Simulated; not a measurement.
# Tl3Se2: one candidate structure, part 2 of 2

Where does Tl3Se2 go from the start given, anti-tetradymite type (R-3m, No. 166)?

DFT PBE, scalar-relativistic, plane waves, PAW. The steps go on from the part before.

**4. Second relaxation**

Contents of input.yaml:

```yaml
crystal:
  lattice:
    - [2.1790797615, 1.2580922869, 9.6069008095]
    - [-2.1790797615, 1.2580922869, 9.6069008095]
    - [0.0, -2.5161845738, 9.6069008095]
  atoms:
    - { symbol: Tl, position: [0.0, 0.0, 0.0] }
    - { symbol: Tl, position: [0.2109226373, 0.2109226373, 0.2109226373] }
    - { symbol: Tl, position: [0.7890773627, 0.7890773627, 0.7890773627] }
    - { symbol: Se, position: [0.4016486923, 0.4016486923, 0.4016486923] }
    - { symbol: Se, position: [0.5983513077, 0.5983513077, 0.5983513077] }
basis:
  ecutwfc: 420
kpoints:
  mp_grid: { grid: [12, 12, 12] }
hamiltonian:
  xc: pbe
scf:
  occupations: { method: gaussian, width: 0.1 }
output:
  forces: true
  stress: true
  eigenvalues: true
relax:
  adjacent_minimum: "off"
  f_tol: 0.01
  max_steps: 80
  cell: { stress_tol: 0.05 }
```

Started as:

```console
dft run input.yaml --threads 1 --pin off --max-ram 2560MiB --backend cpu --events-out ev --progress --plain --runs-dir out
```

Log:

```text
Warning: RAYON_NUM_THREADS=1 ignored (pool sized by the plan → 1); use --threads N
basis.fft_grid_basis auto: the FFT boxes are laid along the combinations [[1, 0, -1], [0, 1, -1], [0, 0, 1]] of the cell's own vectors, 4.358, 4.358 and 9.931 Å long. The dense box has 30×30×72 points. Along the cell's own vectors, as sized, it would have 72×72×72, 5.76 times as many. Of the 12 symmetry operations that the crystal satisfies within crystal.symmetry.tolerance (time reversal apart; of a slab, those that keep its plane) the dense box along the cell's own vectors carries 12, and the one as laid loses 8 of those. basis.fft_grid_basis: typed keeps the cell's own vectors: state it where this run's energies or levels are differenced outside the engine with another run's, or held beside a run that keeps those vectors.
Engine: dft, x86_64-unknown-linux-gnu
Pseudopotentials: kind: paw
Pseudopotential: Tl, paw, valence charge 13, recommended cutoff 420 eV (normal), Tl.paw
Pseudopotential: Se, paw, valence charge 16, recommended cutoff 420 eV (normal), Se.paw
Functional definition: PBE
  parameter kappa = 0.804
  parameter beta = 0.06672455060314922
  exchange = pbe_x(kappa = kappa, mu = beta*pi^2/3)
  correlation = pbe_c(beta = beta)
Crystal: 5 atoms, lattice volume = 158.023 Å³
Basis set: ecut = 420 eV, 3129 PW (Γ), FFT grids on a1−a3, a2−a3, a3, exchange–correlation on 60×60×144 points (8 copies of the dense FFT grid, shifted against one another)
Bands: 43, of which v1, the nominal top of the filled ones, is band 36 counted from 1 (35 counted from 0)
Symmetry: 12 space group operations
Space group: R-3m (ITA 166), of the structure as read, at distance tolerance 5.4e-5 Å
k-points: 189 of 1728
Non-local potential: Tl, projectors of the file, l = 0: 2, l = 1: 2, l = 2: 2, l = 3: 1
Non-local potential: Se, projectors of the file, l = 0: 2, l = 1: 2, l = 2: 3, l = 3: 1
PAW form: soft (Blöchl's): semilocal exchange-correlation on the pseudo side does not see the compensation charge
PAW one-centre angular grid: Tl, 590 points (default); XC on 64 Gauss nodes
PAW one-centre angular grid: Se, 590 points (default); XC on 64 Gauss nodes
Initial density: superposition of atomic densities (neutral atoms: chi_scale 0, normalization atom), corrected by the library's trained network
Initial wavefunctions: pseudopotential atomic-orbital guess
Functional: x = pbe(κ = 0.804, μ = 0.2195149727645171), c = pbe(β = 0.06672455060314922)
SCF iter   1: F=—  HF=-45272.242419 eV  |F-HF|=—  |Δ(HF+E_count)|=         —  Δρ=2.32e-3  dr2=1.40e-2  ethr=1.77e-3  ⟨swp⟩=6.7  Hψ=31832  notcnv=0
preconditioner: auto → LDOS  [metal: Δε(μ)=0.002 eV  Ē_g=11.931 eV  σ=0.100 eV  W_gap=0.01  n_scr=36 (ndim 8)  ℏωp=21.1 eV  f_vac=0.047  D(μ)=1.85/eV (n_scr^D=4)  β→1.0]
SCF iter   2: F=—  HF=-45272.237996 eV  |F-HF|=—  |Δ(HF+E_count)|=   4.42e-3  Δρ=1.07e-3  dr2=4.03e-3  ethr=1.97e-5  ⟨swp⟩=2.0  Hψ=14473  notcnv=0  defer=2
SCF iter   3: F=—  HF=-45272.237221 eV  |F-HF|=—  |Δ(HF+E_count)|=   7.75e-4  Δρ=4.83e-4  dr2=6.44e-4  ethr=5.68e-6  ⟨swp⟩=2.0  Hψ=12590  notcnv=0  defer=2
SCF iter   4: F=—  HF=-45272.237033 eV  |F-HF|=—  |Δ(HF+E_count)|=   1.88e-4  Δρ=9.63e-5  dr2=2.93e-5  ethr=9.07e-7  ⟨swp⟩=2.0  Hψ=12204  notcnv=0  defer=2
SCF iter   5: F=—  HF=-45272.237026 eV  |F-HF|=—  |Δ(HF+E_count)|=   6.44e-6  Δρ=2.36e-5  dr2=1.26e-6  ethr=4.13e-8  ⟨swp⟩=2.0  Hψ=12498  notcnv=0  defer=2
SCF iter   6: F=-45272.237026 eV  HF=-45272.237026 eV  |F-HF|=3.00e-9  |Δ(HF+E_count)|=   2.51e-8  Δρ=5.09e-6  dr2=3.54e-8  ethr=1.41e-10  ⟨swp⟩=7.1  Hψ=38605  notcnv=0
SCF 1 converged in 6 iterations: F = -45272.237026 eV  dr2 = 3.54e-8
relax step   1: F+E_penalty+E_count = -45272.23702616 eV  Δ(F+E_penalty+E_count) = +0.000e0 eV  max|allowed force component| = 8.208e-3 eV/Å  Δτ_max = 0.0000 Å  P = -0.010 GPa  Ω = 158.023 Å³  (6 SCF iters, dr2 threshold 1.00e-7 eV, accepted)
Initial density: handed on by an earlier stage of this run
Initial wavefunctions: pseudopotential atomic-orbital guess (no wavefunctions were taken with the density)
iter 1 solved again at ethr=3.94e-8 eV; its pass at ethr=3.10e-3 eV (dr2=2.80e-5 eV) is discarded
SCF iter   1: F=—  HF=-45272.237027 eV  |F-HF|=—  |Δ(HF+E_count)|=         —  Δρ=5.10e-6  dr2=3.53e-8  ethr=3.94e-8  ⟨swp⟩=3.0  Hψ=53688  notcnv=0
preconditioner: auto → LDOS  [metal: Δε(μ)=0.010 eV  Ē_g=11.930 eV  σ=0.100 eV  W_gap=0.06  n_scr=36 (ndim 8)  ℏωp=21.1 eV  f_vac=0.043  D(μ)=1.85/eV (n_scr^D=4)  β→1.0]
SCF iter   2: F=—  HF=-45272.237026 eV  |F-HF|=—  |Δ(HF+E_count)|=   8.21e-7  Δρ=2.83e-6  dr2=2.22e-8  ethr=4.97e-11  ⟨swp⟩=2.0  Hψ=14869  notcnv=0
SCF iter   3: F=—  HF=-45272.237026 eV  |F-HF|=—  |Δ(HF+E_count)|=   1.03e-8  Δρ=7.94e-7  dr2=9.19e-10  ethr=3.13e-11  ⟨swp⟩=2.0  Hψ=14835  notcnv=0
SCF iter   4: F=—  HF=-45272.237026 eV  |F-HF|=—  |Δ(HF+E_count)|=  7.28e-10  Δρ=1.78e-7  dr2=7.99e-11  ethr=1.29e-12  ⟨swp⟩=2.0  Hψ=12562  notcnv=0
SCF iter   5: F=-45272.237026 eV  HF=-45272.237026 eV  |F-HF|=7.28e-12  |Δ(HF+E_count)|=  2.18e-11  Δρ=3.47e-8  dr2=1.69e-12  ethr=1.00e-12  ⟨swp⟩=4.5  Hψ=28379  notcnv=0
SCF 2 converged in 5 iterations: F = -45272.237026 eV  dr2 = 1.69e-12
relax step   2: F+E_penalty+E_count = -45272.23702618 eV  Δ(F+E_penalty+E_count) = -1.548e-8 eV  max|allowed force component| = 8.115e-3 eV/Å  Δτ_max = 0.0000 Å  P = -0.010 GPa  Ω = 158.023 Å³  stress off target by 1.49e-2 GPa  SCF on the basis re-selected at this cell (its energy is not comparable with the rows above)  (5 SCF iters)
basis re-selected at this cell: Δ(F+E_penalty+E_count) = -1.548e-8 eV, ΔP = -0.000 GPa vs the last step (what re-selecting the basis moved, of the pressure what is left beyond the Pulay correction that the steps carried, after the strain that the cell walked since its last selection, with what the two solves' SCF thresholds leave and, on support functions, any second-order correction that the steps lacked; it is no measure of the basis error at this ecutwfc). This SCF's stress stands 1.49e-2 GPa from its target on what of the cell is left free (relax.cell.stress_tol is 5.00e-2 GPa) and its largest allowed force component is 8.12e-3 eV/Å (relax.f_tol is 1.00e-2 eV/Å): within both
SCF converged after 5 iterations
Free energy (F): -45272.237026 eV
Harris-Foulkes:  -45272.237026 eV  (|F-HF|=7.28e-12)
Internal energy: -45272.227775 eV  (E = F + TS)
E sigma→0 (E₀):  -45272.232401 eV
Entropy (-TS):   -0.009251 eV (-1.850 meV/atom)
Fermi energy:    6.999355 eV
--- Per-component energies (eV) ---
  E_band       = -855.755997
  E_kinetic    = 1235.182433
  E_local      = -8338.685884  (includes V_loc(G=0)·N_el)
  E_nonlocal   = -238.483094
  E_hartree    = 3743.768034
  E_xc         = -898.798743
  E_vxc        = -620.018735  (∫ρ·V_xc dr)
  E_paw        = -34315.668930  (= ΣΔE_a)
  E_vpaw       = -381.285688  (= ΣTr[D̂ρ^β])
  E_aug_tail   = -0.001086  (compensation charges beyond the density's cutoff)
  E_ewald      = -6459.540504
  E_smearing   = -0.009251  (= −TS)
  E_closure    = 0.000000  (closes the sum)
  Σ components = -45272.237026   (vs F -45272.237026, Δ=0.00e0)
--- Forces (eV/Å), atoms counted from 1 ---
  atom   1  Tl    -0.00000000     0.00000000     0.00000000
  atom   2  Tl     0.00000000     0.00000000    -0.00245123
  atom   3  Tl     0.00000000    -0.00000000     0.00245123
  atom   4  Se     0.00000000     0.00000000     0.00811515
  atom   5  Se     0.00000000    -0.00000000    -0.00811515
  max |Σ_I F_I| component: 1.16e-18 eV/Å
--- Stress (GPa, compression-positive) ---
       -0.014882       0.000000      -0.000000
        0.000000      -0.014882      -0.000000
       -0.000000      -0.000000      -0.001675
  P = ⅓ Tr σ = -0.0105 GPa (-0.105 kbar)
--- Band table (eV; the first three rows and the last of 189) ---
  k-point 0: bands = ["-39.8997", "-39.8996", "-39.8913", "-39.8913", "-39.8913", "-39.8913", "-39.8638", "-39.8638", "-39.8638", "-39.8638", "-5.4863", "-5.2534", "-3.8615", "-3.8615", "-3.7666", "-3.7531", "-3.7531", "-3.6607", "-3.6463", "-3.6463", "-3.6090", "-3.6090", "-3.5454", "-3.5454", "-3.5153", "-3.4823", "-3.4823", "0.2919", "2.1911", "2.7309", "6.0693", "6.0693", "6.1808", "6.1808", "6.8137", "7.4659", "9.6224", "10.4475", "11.2607", "11.2607", "11.3604", "11.3604", "13.8279"]
  k-point 1: bands = ["-39.8996", "-39.8996", "-39.8913", "-39.8913", "-39.8913", "-39.8913", "-39.8638", "-39.8638", "-39.8638", "-39.8638", "-5.4646", "-5.2559", "-3.8590", "-3.8454", "-3.7561", "-3.7524", "-3.7465", "-3.6614", "-3.6504", "-3.6504", "-3.6066", "-3.5997", "-3.5413", "-3.5397", "-3.5117", "-3.4824", "-3.4770", "0.3562", "2.1346", "2.7163", "5.7606", "5.9570", "5.9680", "6.1722", "7.1078", "7.5096", "9.4367", "10.0761", "10.9934", "11.4392", "11.7946", "11.8088", "13.1933"]
  k-point 2: bands = ["-39.8996", "-39.8996", "-39.8913", "-39.8913", "-39.8913", "-39.8913", "-39.8638", "-39.8638", "-39.8637", "-39.8637", "-5.4063", "-5.2617", "-3.8534", "-3.8126", "-3.7554", "-3.7286", "-3.7236", "-3.6658", "-3.6564", "-3.6522", "-3.6024", "-3.5740", "-3.5328", "-3.5261", "-3.5001", "-3.4824", "-3.4484", "0.5439", "1.9612", "2.6478", "5.2875", "5.7453", "5.7722", "6.0782", "6.8372", "7.6458", "9.2636", "9.9376", "10.8353", "11.6720", "11.9475", "12.3743", "12.6343"]
  k-point 188: bands = ["-39.8997", "-39.8996", "-39.8913", "-39.8913", "-39.8913", "-39.8913", "-39.8638", "-39.8638", "-39.8638", "-39.8638", "-5.4536", "-5.2906", "-3.8592", "-3.8592", "-3.7755", "-3.7562", "-3.7562", "-3.6561", "-3.6417", "-3.6417", "-3.6185", "-3.6185", "-3.5386", "-3.5386", "-3.5152", "-3.4834", "-3.4834", "0.6714", "1.2381", "3.5253", "6.0506", "6.0506", "6.1829", "6.2027", "6.2027", "8.3920", "8.5776", "10.7831", "10.7831", "12.1016", "12.2971", "12.4361", "12.4361"]
--- Relaxed structure (1 steps of the walk, 1 accepted, 1 SCFs on fresh bases) ---
  F+E_penalty+E_count = -45272.23702618 eV   max|allowed force component| = 8.115e-3 eV/Å   (the final SCF, on the basis selected at the relaxed cell)
  cell:  # Å, volume = 158.0230 Å³
    - [2.179079761510661, 1.258092286893845, 9.6069008095]
    - [-2.179079761510661, 1.258092286893845, 9.6069008095]
    - [0.0, -2.51618457378769, 9.6069008095]
  atoms:
    - { symbol: Tl, position: [0.0, 0.0, 0.0] }
    - { symbol: Tl, position: [0.21092263730000005, 0.21092263730000005, 0.21092263730000005] }
    - { symbol: Tl, position: [0.7890773627000002, 0.7890773627000002, 0.7890773627000002] }
    - { symbol: Se, position: [0.4016486923000001, 0.4016486923000001, 0.4016486923000001] }
    - { symbol: Se, position: [0.5983513077000002, 0.5983513077000002, 0.5983513077000002] }
```

It took 2.2 min on 1 thread of Intel Xeon Platinum 8375C at 2.90GHz (Ice Lake), shared host; peak memory 1.1 GiB.

Relaxation path:

| step | energy from step 1 (eV/cell) | largest force component (eV/Å) | pressure (GPa) | volume (Å³) |
| --- | --- | --- | --- | --- |
| 1 | 0.0000 | 0.0082 | -0.01 | 158.02 |
| 2 | 0.0000 | 0.0081 | -0.01 | 158.02 |

Step 1 is the start. Step 2 repeats the geometry before it on a plane-wave basis chosen anew for that cell, so its energy need not be comparable with the rows above.

Lengths and angles in the start's conventional setting:

|  | before | after | change |
| --- | --- | --- | --- |
| a (Å) | 4.358 | 4.358 | 0.0 % |
| b (Å) | 4.358 | 4.358 | 0.0 % |
| c (Å) | 28.821 | 28.821 | 0.0 % |
| volume (Å³/atom) | 31.60 | 31.60 | 0.0 % |
| shortest distance (Å) | 2.960 | 2.960 | 0.0 % |
| space group (0.01 Å) | R-3m | R-3m | same |

Forces and stress were held to the start's 12 operations: a distortion of lower symmetry was not tested.

**5. Results**

The summary covers parts 1 to 2. Changes of volume or cell count from the first structure of part 1.

Formation energies count from the elements, computed with the same settings in runs not shown here.

```
                          quantity                                                                        value
               cell (conventional)  a = 4.358 Å, b = 4.358 Å, c = 28.821 Å, α = 90.00°, β = 90.00°, γ = 120.00°
                       space group                                                               R-3m (No. 166)
                            volume                                                                31.60 Å³/atom
                   gap on the mesh                                                                 none (metal)
formation energy from the elements                                                               -0.324 eV/atom
```

In words: The space group stayed R-3m, and from the first guess the volume went from 28.30 to 31.60 Å³/atom. With -0.32 eV/atom it lies under the elements, which doesn't yet make it stable against other compounds of them. The runs treat Tl without spin-orbit coupling. Spin polarisation is off in the runs that give these values; a magnetic solution could lie lower.
